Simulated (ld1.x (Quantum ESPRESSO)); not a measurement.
# An ultrasoft potential for ytterbium, from input to tests

Do these settings give a usable potential? It is generated, then checked for transferability, scattering, ghosts and hardness.

Method: ld1.x (Quantum ESPRESSO) 7.5, LDA (PW92), scalar-relativistic.

### 1 The atom and the settings

The settings as typed:

```
element                 : ytterbium (Yb, Z = 70)
type                    : ultrasoft
frozen core             : [Kr] 4d10
valence charge          : 24
reference configuration : 4f14 5s2 5p6 5d0 6s1.75 6p0.25
partial waves           : 5s (bound): rcut 2.00, rcutus 2.40 bohr; 6s (bound): rcut 2.00, rcutus 2.40 bohr; 5p (bound): rcut 1.95, rcutus 2.05 bohr; 6p (bound): rcut 1.95, rcutus 2.05 bohr; 5d (bound, empty): rcut 2.10, rcutus 2.70 bohr; 5d channel at 2 Ry: rcut 2.10, rcutus 2.70 bohr; 4f (bound): rcut 0.80, rcutus 0.95 bohr; 4f channel at 3.4 Ry: rcut 0.80, rcutus 0.95 bohr
local potential         : all-electron potential smoothed inside 1.30 bohr (lloc = -1)
core correction         : not asked for
augmentation charge     : PSQ, inside the norm-conserving radii
```

The nodes and maxima of the atom's own shells, from an earlier all-electron run, set the scale for the radii.

All-electron outer shells of the reference configuration (LDA (PW92), scalar-relativistic, ld1.x):

```tsv
shell	level (eV)	outermost node (bohr)	outermost maximum (bohr)
4p	-338.02	0.26	0.48
4d	-178.20	0.24	0.49
5s	-55.53	0.58	1.07
5p	-28.01	0.62	1.24
6s	-4.33	1.46	3.20
4f	-3.66	–	0.49
6p	-1.36	1.81	4.60
5d	-1.12	0.70	2.09
```

### 2 Generation

Yb.in reads:

```
 &input
   title='Yb', zed=70., rel=1, dft='PW', iswitch=3,
   config='[Xe] 4f14 5d0 6s1.75 6p0.25',
   nld=4, rlderiv=2.95, eminld=-6.0, emaxld=5.0, deld=0.02
 /
 &inputp
   pseudotype=3, tm=.true., lloc=-1, rcloc=1.30,
   nlcc=.false.,
   which_augfun='PSQ', rmatch_augfun_nc=.true.,
   file_pseudopw='Yb.UPF', file_wfcaegen='ae.wfc', file_wfcncgen='nc.wfc', file_beta='beta', file_chi='chi', file_wfcusgen='us.wfc'
 /
8
5S  1  0   2.00   0.00  2.00  2.40  0.0
6S  2  0   1.75   0.00  2.00  2.40  0.0
5P  2  1   6.00   0.00  1.95  2.05  0.0
6P  3  1   0.25   0.00  1.95  2.05  0.0
5D  3  2   0.00   0.00  2.10  2.70  0.0
5D  3  2   0.00   2.00  2.10  2.70  0.0
4F  4  3  14.00   0.00  0.80  0.95  0.0
4F  4  3   0.00   3.40  0.80  0.95  0.0
 &test
   configts(1)='4f14 5s2 5p6 5d0 6s1.75 6p0.25'
 /
```

Launch:

```console
ld1.x < Yb.in > Yb.out
```

Output in Yb.out (without the banner and most projector matrices):

```text
     Program LD1 v.7.5
     --------------------------- All-electron run ----------------------------

     Yb
     scalar relativistic calculation

     atomic number is 70.00
     dft =PW   lsd =0 sic =0 latt =0  beta=0.20 tr2=1.0E-14
     Exchange-correlation= PW
                           (   1   4   0   0   0   0   0)
     mesh =1269 r(mesh) =  99.63413 a.u. xmin = -7.00 dx = 0.01250
     1 Ry =  13.60569312 eV, c = 137.03599908

     n l     nl                  e(Ry)          e(Ha)          e(eV)
     1 0     1S 1( 2.00)     -4497.5545     -2248.7772    -61192.3460
     2 0     2S 1( 2.00)      -762.1055      -381.0527    -10368.9734
     2 1     2P 1( 6.00)      -671.9226      -335.9613     -9141.9720
     3 0     3S 1( 2.00)      -171.7600       -85.8800     -2336.9137
     3 1     3P 1( 6.00)      -144.5794       -72.2897     -1967.1027
     4 0     4S 1( 2.00)       -33.7700       -16.8850      -459.4645
     4 1     4P 1( 6.00)       -24.8440       -12.4220      -338.0202
     3 2     3D 1(10.00)      -111.4321       -55.7161     -1516.1111
     5 0     5S 1( 2.00)        -4.0817        -2.0408       -55.5343
     5 1     5P 1( 6.00)        -2.0590        -1.0295       -28.0143
     4 2     4D 1(10.00)       -13.0972        -6.5486      -178.1965
     4 3     4F 1(14.00)        -0.2691        -0.1345        -3.6612
     5 2     5D 1( 0.00)        -0.0825        -0.0413        -1.1227
     6 0     6S 1( 1.75)        -0.3184        -0.1592        -4.3327
     6 1     6P 1( 0.25)        -0.1001        -0.0500        -1.3615

     final scf error:  7.6E-15 reached in  39 iterations

     Etot =  -28102.293632 Ry,  -14051.146816 Ha, -382351.183210 eV

     Ekin =   30621.606177 Ry,   15310.803088 Ha,  416628.176577 eV
     Encl =  -69195.240228 Ry,  -34597.620114 Ha, -941449.204110 eV
     Eh   =   11039.603864 Ry,    5519.801932 Ha,  150201.462372 eV
     Exc  =    -568.263445 Ry,    -284.131723 Ha,   -7731.618050 eV

     normalization and overlap integrals

     s(1S/1S) =  1.000000  <r> =   0.0197  <r2> =    0.0005  r(max) =   0.0125
     s(2S/2S) =  1.000000  <r> =   0.0834  <r2> =    0.0082  r(max) =   0.0708
     s(2P/2P) =  1.000000  <r> =   0.0742  <r2> =    0.0067  r(max) =   0.0572
     s(3S/3S) =  1.000000  <r> =   0.2169  <r2> =    0.0538  r(max) =   0.1997
     s(3P/3P) =  1.000000  <r> =   0.2164  <r2> =    0.0543  r(max) =   0.1972
     s(4S/4S) =  1.000000  <r> =   0.4881  <r2> =    0.2691  r(max) =   0.4557
     s(4P/4P) =  1.000000  <r> =   0.5185  <r2> =    0.3061  r(max) =   0.4790
     s(3D/3D) =  1.000000  <r> =   0.1962  <r2> =    0.0451  r(max) =   0.1595
     s(5S/5S) =  1.000000  <r> =   1.2076  <r2> =    1.6458  r(max) =   1.0661
     s(5P/5P) =  1.000000  <r> =   1.4516  <r2> =    2.4108  r(max) =   1.2386
     s(4D/4D) =  1.000000  <r> =   0.5603  <r2> =    0.3648  r(max) =   0.4912
     s(4F/4F) =  1.000001  <r> =   0.7902  <r2> =    0.8815  r(max) =   0.4851
     s(5D/5D) =  1.000000  <r> =   3.5826  <r2> =   16.9239  r(max) =   2.0939
     s(6S/6S) =  1.000000  <r> =   3.8439  <r2> =   16.9029  r(max) =   3.2027
     s(6P/6P) =  1.000000  <r> =   5.7027  <r2> =   37.7376  r(max) =   4.6021

     ------------------------ End of All-electron run ------------------------

     --------------------- Generating US pseudopotential ---------------------

      Generating local potential from pseudized AE potential:
      Matching radius rcloc =   1.3000

      Local pseudo, rcloc= 1.286 Estimated cut-off energy=    15.10 Ry
      Wfc-us  5S rcutus= 2.402  Estimated cut-off energy=    10.01 Ry
      Wfc-us  6S rcutus= 2.402  Estimated cut-off energy=    20.43 Ry
      Wfc-us  5P rcutus= 2.068  Estimated cut-off energy=    19.51 Ry
      Wfc-us  6P rcutus= 2.068  Estimated cut-off energy=    34.31 Ry
      Wfc-us  5D rcutus= 2.722  Estimated cut-off energy=    15.16 Ry
      Wfc-us  5D rcutus= 2.722  Estimated cut-off energy=    28.61 Ry
      Wfc-us  4F rcutus= 0.953  Estimated cut-off energy=   173.45 Ry
      Wfc-us  4F rcutus= 0.953  Estimated cut-off energy=   414.13 Ry

     Q pseudized with Bessel functions
     Expected ecutrho=     904.0194 due to l1=  3   l2=  3

     ------------------- End of pseudopotential generation -------------------

     [... the all-electron block is printed once more ...]


     Computing logarithmic derivative in   2.95286
     Computing logarithmic derivative in   2.95286
     Computing the partial wave expansion
     R is outside the sphere for l=    0 j= 0.00
     R is outside the sphere for l=    0 j= 0.00
     R is outside the sphere for l=    1 j= 0.00
     R is outside the sphere for l=    1 j= 0.00
     R is outside the sphere for l=    2 j= 0.00
     R is outside the sphere for l=    2 j= 0.00
     R is outside the sphere for l=    3 j= 0.00
     R is outside the sphere for l=    3 j= 0.00

     ---------------------- Testing the pseudopotential ----------------------

     Yb
     scalar relativistic calculation

     atomic number is 70.00   valence charge is 24.00
     dft =PW   lsd =0 sic =0 latt =0  beta=0.20 tr2=1.0E-14
     mesh =1269 r(mesh) =  99.63413 xmin = -7.00 dx = 0.01250

     n l     nl             e AE (Ry)        e PS (Ry)    De AE-PS (Ry)
     4 3     4F   1(14.00)       -0.26909       -0.26912        0.00003
     1 0     5S   1( 2.00)       -4.08169       -4.08197        0.00028
     2 1     5P   1( 6.00)       -2.05901       -2.05932        0.00031
     3 2     5D   1( 0.00)       -0.08252       -0.08264        0.00012
     2 0     6S   1( 1.75)       -0.31845       -0.31849        0.00005
     3 1     6P   1( 0.25)       -0.10007       -0.10009        0.00003

     eps = 9.7E-15  iter = 14

     Etot =  -28102.293632 Ry,  -14051.146816 Ha, -382351.183210 eV
     Etotps =  -494.221233 Ry,    -247.110617 Ha,   -6724.222432 eV

     Ekin =     231.616765 Ry,     115.808383 Ha,    3151.306631 eV
     Encl =   -1238.366658 Ry,    -619.183329 Ha,  -16848.836717 eV
     Ehrt =     483.184002 Ry,     241.592001 Ha,    6574.053248 eV
     Ecxc =     -43.699382 Ry,     -21.849691 Ha,    -594.560384 eV
     Epseu=      73.044040 Ry,      36.522020 Ha,     993.814791 eV

     ---------------------- End of pseudopotential test ----------------------
```

Wall time 2 s (1 thread of Neoverse-V1, shared host). (Generation and the later configuration tests together.)

Partial waves on a coarse radial grid (AE all-electron, PS pseudo):

| r (bohr) | 4f AE | 4f PS |
| --- | --- | --- |
| 0.135 | 0.2473 | 0.0085 |
| 0.270 | 0.8209 | 0.1103 |
| 0.405 | 1.1140 | 0.3900 |
| 0.540 | 1.1342 | 0.7388 |
| 0.675 | 1.0343 | 0.9321 |
| 0.810 | 0.9017 | 0.8976 |
| 0.945 | 0.7719 | 0.7719 |
| 1.080 | 0.6566 | 0.6566 |
| 1.215 | 0.5583 | 0.5583 |
| 1.350 | 0.4759 | 0.4759 |
| 1.485 | 0.4072 | 0.4072 |
| 1.620 | 0.3501 | 0.3501 |
| 1.755 | 0.3024 | 0.3024 |
| 1.890 | 0.2625 | 0.2625 |
| 2.025 | 0.2288 | 0.2288 |
| 2.160 | 0.2004 | 0.2004 |
| 2.295 | 0.1762 | 0.1762 |
| 2.430 | 0.1556 | 0.1556 |
| 2.565 | 0.1378 | 0.1378 |
| 2.700 | 0.1226 | 0.1226 |
| 2.835 | 0.1093 | 0.1093 |
| 2.970 | 0.0978 | 0.0978 |
| 3.105 | 0.0878 | 0.0878 |
| 3.240 | 0.0790 | 0.0790 |
| 3.375 | 0.0712 | 0.0712 |
| 3.510 | 0.0643 | 0.0643 |

### 3 Configuration tests

Yb.test.in reads:

```
 &input
   title='Yb', zed=70., rel=1, dft='PW', iswitch=2,
   config='[Xe] 4f14 5d0 6s1.75 6p0.25'
 /
 &test
   file_pseudo='Yb.UPF', nconf=10,
   configts(1)='4f14 5s2 5p6 5d0 6s1.75 6p0.25',
   configts(2)='4f14 5s2 5p6 5d0 6s2 6p0',
   configts(3)='4f14 5s2 5p6 5d0 6s1 6p0',
   configts(4)='4f14 5s2 5p6 5d0 6s0 6p0',
   configts(5)='4f13 5s2 5p6 5d0 6s2 6p0',
   configts(6)='4f14 5s2 5p6 5d0 6s0 6p2',
   configts(7)='4f14 5s2 5p6 5d0 6s1.5 6p0',
   configts(8)='4f14 5s1 5p6 5d0 6s2 6p0',
   configts(9)='4f14 5s2 5p6 5d0 6s1.75 6p0.25', lsdts(9)=1,
   configts(10)='4f14 5s2 5p6 5d0 6s1 6p0', lsdts(10)=1
 /
```

Launch:

```console
ld1.x < Yb.test.in > Yb.test.out
```

Yb.test.out, the pseudopotential blocks:

```text
     ---------------------- Testing the pseudopotential ----------------------

     Yb
     scalar relativistic calculation

     atomic number is 70.00   valence charge is 24.00
     dft =PW   lsd =0 sic =0 latt =0  beta=0.20 tr2=1.0E-14
     mesh =1269 r(mesh) =  99.63413 xmin = -7.00 dx = 0.01250

     n l     nl             e AE (Ry)        e PS (Ry)    De AE-PS (Ry)
     4 3     4F   1(14.00)       -0.26909       -0.26912        0.00003
     1 0     5S   1( 2.00)       -4.08169       -4.08197        0.00028
     2 1     5P   1( 6.00)       -2.05901       -2.05932        0.00031
     3 2     5D   1( 0.00)       -0.08252       -0.08264        0.00012
     2 0     6S   1( 1.75)       -0.31845       -0.31849        0.00005
     3 1     6P   1( 0.25)       -0.10007       -0.10009        0.00003

     eps = 9.7E-15  iter = 14

     Etot =  -28102.293632 Ry,  -14051.146816 Ha, -382351.183210 eV
     Etotps =  -494.221233 Ry,    -247.110617 Ha,   -6724.222432 eV

     Ekin =     231.616765 Ry,     115.808383 Ha,    3151.306633 eV
     Encl =   -1238.366658 Ry,    -619.183329 Ha,  -16848.836717 eV
     Ehrt =     483.184002 Ry,     241.592001 Ha,    6574.053248 eV
     Ecxc =     -43.699382 Ry,     -21.849691 Ha,    -594.560384 eV
     Epseu=      73.044040 Ry,      36.522020 Ha,     993.814788 eV

     ---------------------- End of pseudopotential test ----------------------

     ---------------------- Testing the pseudopotential ----------------------

     Yb
     [...]
     n l     nl             e AE (Ry)        e PS (Ry)    De AE-PS (Ry)
     4 3     4F   1(14.00)       -0.23831       -0.23623       -0.00208
     1 0     5S   1( 2.00)       -4.04990       -4.04661       -0.00329
     2 1     5P   1( 6.00)       -2.02746       -2.02413       -0.00333
     3 2     5D   1( 0.00)       -0.06073       -0.05951       -0.00123
     2 0     6S   1( 2.00)       -0.29977       -0.29914       -0.00063
     3 1     6P   1( 0.00)       -0.08490       -0.08460       -0.00030

     eps = 6.5E-15  iter = 15

     Etot =  -28102.347740 Ry,  -14051.173870 Ha, -382351.919381 eV
     Etotps =  -494.275312 Ry,    -247.137656 Ha,   -6724.958219 eV
     dEtot_ae =      -0.054108 Ry
     dEtot_ps =      -0.054079 Ry,   Delta E=      -0.000028 Ry

     [...]
     ---------------------- End of pseudopotential test ----------------------
```

8 tests gave no usable energy difference (4f14 5s2 5p6 5d0 6s1 6p0; 4f14 5s2 5p6 5d0 6s0 6p0; 4f13 5s2 5p6 5d0 6s2 6p0; 4f14 5s2 5p6 5d0 6s0 6p2; others); the test run stopped with "negative rho".

The tests as a table, with energies relative to 4f14 5s2 5p6 5d0 6s1.75 6p0.25.

| valence configuration | charge | ΔE all-electron (eV) | error AE − PS (meV) |
| --- | --- | --- | --- |
| 4f14 5s2 5p6 5d0 6s2 6p0 | 0 | -0.736 | -0.4 |

### 4 Does it scatter like the atom?

Taken from the files of the generation run. The phase is arctan(r·u′/u) with u = r·R, unwrapped, with energies in Ry. A pole is an energy at which the radial function vanishes at the test radius. The pseudo phase is shifted by a multiple of π to meet the all-electron one at the reference energy. Levels narrower than the energy grid can be missing from the poles. Left out: s, p, d, where the overlap operator is not positive , so their phases aren't trusted. The last column is the largest difference on the grid between −1 and +1 Ry.

| channel | radius (bohr) | reference (Ry) | poles AE | poles PS | window around the reference with phases within 0.05 rad (Ry) | largest difference near zero (rad) |
| --- | --- | --- | --- | --- | --- | --- |
| f | 2.95 | -0.27 | -0.25, 3.51 | -0.25, 3.51 | the whole range | 0.004 |

Phases (rad) along the scan:

| E (Ry) | f AE | f PS |
| --- | --- | --- |
| -6.00 | 1.440 | 1.440 |
| -5.48 | 1.435 | 1.435 |
| -4.96 | 1.429 | 1.429 |
| -4.44 | 1.422 | 1.422 |
| -3.92 | 1.414 | 1.414 |
| -3.40 | 1.404 | 1.404 |
| -2.88 | 1.393 | 1.393 |
| -2.36 | 1.379 | 1.379 |
| -1.84 | 1.360 | 1.360 |
| -1.32 | 1.335 | 1.335 |
| -0.80 | 1.296 | 1.296 |
| -0.28 | -0.377 | -0.381 |
| 0.24 | -1.928 | -1.928 |
| 0.76 | -2.090 | -2.090 |
| 1.28 | -2.547 | -2.547 |
| 1.80 | -3.803 | -3.803 |
| 2.32 | -4.402 | -4.402 |
| 2.84 | -4.593 | -4.593 |
| 3.36 | -4.691 | -4.691 |
| 3.88 | -4.762 | -4.762 |
| 4.40 | -4.831 | -4.831 |
| 4.92 | -4.926 | -4.927 |

### 5 Cutoff and ghost test in a Bessel basis

A separate test, outside the generator: the pseudo-atom's Hamiltonian at the reference potential is diagonalised in spherical Bessel functions j_l(qr) that vanish at 20 bohr, with q² up to the cutoff.

No cutoffs are read. The overlap operator is not positive in s, p, d (lowest eigenvalue -0.817), so the test is not defined there. The ghost test is not conclusive.

### 6 Summary of results

| quantity | value |
| --- | --- |
| cutoffs | not determined |
| bound ghosts | not determined |
| largest test error (AE − PS) | -0.4 meV, for 4f14 5s2 5p6 5d0 6s2 6p0 (8 tests unsolved) |
| largest phase difference near zero energy, channels read | 0.004 rad |
| lowest eigenvalue of the overlap (Bessel basis) | -0.817 (d) |
| density cutoff estimated by the generator | 904 Ry |

In words: The overlap operator is not positive definite in s, p, d, so a plane-wave run would break down once the basis is large enough. The worst unpolarised test, 4f14 5s2 5p6 5d0 6s2 6p0, is off by 0.4 meV on 0.7 eV; by total energies transferability rates as very good where solved. The test run broke off, so later configurations gave nothing; the verdict rests on few tests. No cutoffs are read. Ghosts could not be judged. Near zero energy the phases of the channels with partial waves that could be evaluated agree within 0.004 rad. These are tests on the free atom; a crystal test is still owed.
